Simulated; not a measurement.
# Br2H2OSn: atomisation energy, by script

How much energy holds Br2H2OSn together? The task is an atomisation energy, for Br2H2OSn.

Program: an electronic-structure code through its Python package. Level of theory: r2SCAN0/def2-SVP. These are calculated values, not measurements.

### Step 1. Starting point

Bond lengths: O1–Sn2 1.955 Å, Sn2–Br3 2.496 Å, Sn2–Br4 2.443 Å, O1–H5 1.050 Å, Sn2–H6 1.760 Å. Angles: O1–Sn2–Br3 107.7°, O1–Sn2–Br4 110.7°, O1–Sn2–H6 109.4°, Br3–Sn2–Br4 108.6°, Br3–Sn2–H6 110.2°, Br4–Sn2–H6 110.2°, Sn2–O1–H5 104.0°.

No structure file is read: the coordinates are typed or built in the script.

### Step 2. The script

Contents of run_tae.py:

```python
"""Energy to split Br2H2OSn into its atoms."""

from collections import Counter
import logging
import sys

import dft as az

logging.basicConfig(stream=sys.stdout, format="%(levelname)s %(message)s")
logger = logging.getLogger("calc")
logger.setLevel(logging.INFO)

SETTINGS = {
    "basis": "def2-SVP",
    "functional": "R2SCAN0",
}


def energy(molecule, charge=0, unpaired=0):
    calc = (
        molecule.calculation()
        .basis(gaussian=SETTINGS["basis"])
        .functional(SETTINGS["functional"])
    )
    if charge:
        calc = calc.charge(charge)
    if unpaired:
        calc = calc.spin("collinear", total=unpaired)
    report = calc.run().report
    if report["published_state_doubts"]:
        print("  doubts:", report["published_state_doubts"])
    return report["free_energy_ev"]

geometry_ang = [
    ("O", [0.4531, 0.9823, -1.2277]),
    ("Sn", [0.083, -0.1973, 0.2863]),
    ("Br", [1.8104, -1.9987, 0.2833]),
    ("Br", [-2.1196, -1.2301, 0.0584]),
    ("H", [-0.3536, 1.6539, -1.229]),
    ("H", [0.1687, 0.7258, 1.7826]),
]
br2h2osn = az.Crystal.molecule()
for symbol, xyz in geometry_ang:
    br2h2osn = br2h2osn.atom(symbol, xyz)

# unpaired electrons of the ground-state atoms
unpaired = {"O": 2, "Sn": 2, "Br": 1, "H": 1}
counts = Counter(site.symbol for site in br2h2osn.cartesian_sites)
atom_energy = {s: energy(az.Crystal.molecule().atom(s, (0, 0, 0)), 0, unpaired[s]) for s in counts}
whole = energy(br2h2osn, 0, 0)
for s, e in atom_energy.items():
    logger.info(f"{s:2s} x{counts[s]}  {e:14.5f} eV")
logger.info(f"Br2H2OSn: {whole:.5f} eV")
split = sum(counts[s] * e for s, e in atom_energy.items()) - whole
logger.info(f"atomisation energy (no zero-point term): {96.485332 * split:.1f} kJ/mol, {split / sum(counts.values()):.3f} eV an atom")
```

### Step 3. The input behind the calls

The package turns the script's settings into the engine's input (first run):

```yaml
crystal:
  periodic: [false, false, false]
  atoms:
    - { symbol: O, position_ang: [0.0, 0.0, 0.0] }
basis:
  gaussian:
    orbitals: def2-SVP
hamiltonian:
  xc: r2scan0
magnetization:
  spin_polarized: true
  initial_magnetization: 2.0
```

### Step 4. Running it

Run with:

```bash
$ python run_tae.py
```

The program printed:

```text
INFO O  x1     -2039.81524 eV
INFO Sn x1     -5831.43271 eV
INFO Br x2    -70036.31886 eV
INFO H  x2       -13.58464 eV
INFO Br2H2OSn: -147986.94406 eV
INFO atomisation energy (no zero-point term): 1533.1 kJ/mol, 2.648 eV an atom
```

It took 14 s on 1 thread of Arm Neoverse V1, shared host; peak memory 0.38 GiB.

### Step 5. What changed from run to run

The engine's inputs for some of the other runs:

Run 2, against run 1:

```diff
@@ -4 +4 @@
-    - { symbol: O, position_ang: [0.0, 0.0, 0.0] }
+    - { symbol: Sn, position_ang: [0.0, 0.0, 0.0] }
```

Run 3, against run 1:

```diff
@@ -4 +4 @@
-    - { symbol: O, position_ang: [0.0, 0.0, 0.0] }
+    - { symbol: Br, position_ang: [0.0, 0.0, 0.0] }
@@ -12 +12 @@
-  initial_magnetization: 2.0
+  initial_magnetization: 1.0
```

Run 5, against run 1:

```diff
@@ -4 +4,6 @@
-    - { symbol: O, position_ang: [0.0, 0.0, 0.0] }
+    - { symbol: O, position_ang: [0.4531, 0.9823, -1.2277] }
+    - { symbol: Sn, position_ang: [0.083, -0.1973, 0.2863] }
+    - { symbol: Br, position_ang: [1.8104, -1.9987, 0.2833] }
+    - { symbol: Br, position_ang: [-2.1196, -1.2301, 0.0584] }
+    - { symbol: H, position_ang: [-0.3536, 1.6539, -1.229] }
+    - { symbol: H, position_ang: [0.1687, 0.7258, 1.7826] }
@@ -10,3 +14,0 @@
-magnetization:
-  spin_polarized: true
-  initial_magnetization: 2.0
```

### Step 6. Run by run

One row for each of the 5 runs:

```tsv
run	system	unpaired or total moment	energy (eV)	<S²>	SCF cycles	CPU time (s)
1	O	2	-2039.8152	2.00	11	0.44
2	Sn	2	-5831.4327	2.01	12	1
3	Br	1	-70036.3189	0.75	13	1.2
4	H	1	-13.5846	0.75	6	0.29
5	Br2H2OSn	not set	-147986.9441	0.00	17	10
```

Totals carry meaning only in balanced differences at one level of theory.

### Step 7. Results

| quantity | value |
| --- | --- |
| atomisation energy, no zero point | 1533.1 kJ/mol |
| runs compared | 5 |

Zero-point motion and spin-orbit terms of the atoms are left out, and both would lower it. 1533.1 kJ/mol from the electronic energies, without the zero-point term. Notes:
- The geometry is a force-field or estimated start, not a minimum of this method, and the basis set is short of its limit. All parts are taken at fixed geometry, without zero-point energy.
- def2 sets replace the cores of elements past krypton by effective core potentials.
- The spin-orbit lowering of heavy atoms is left out.
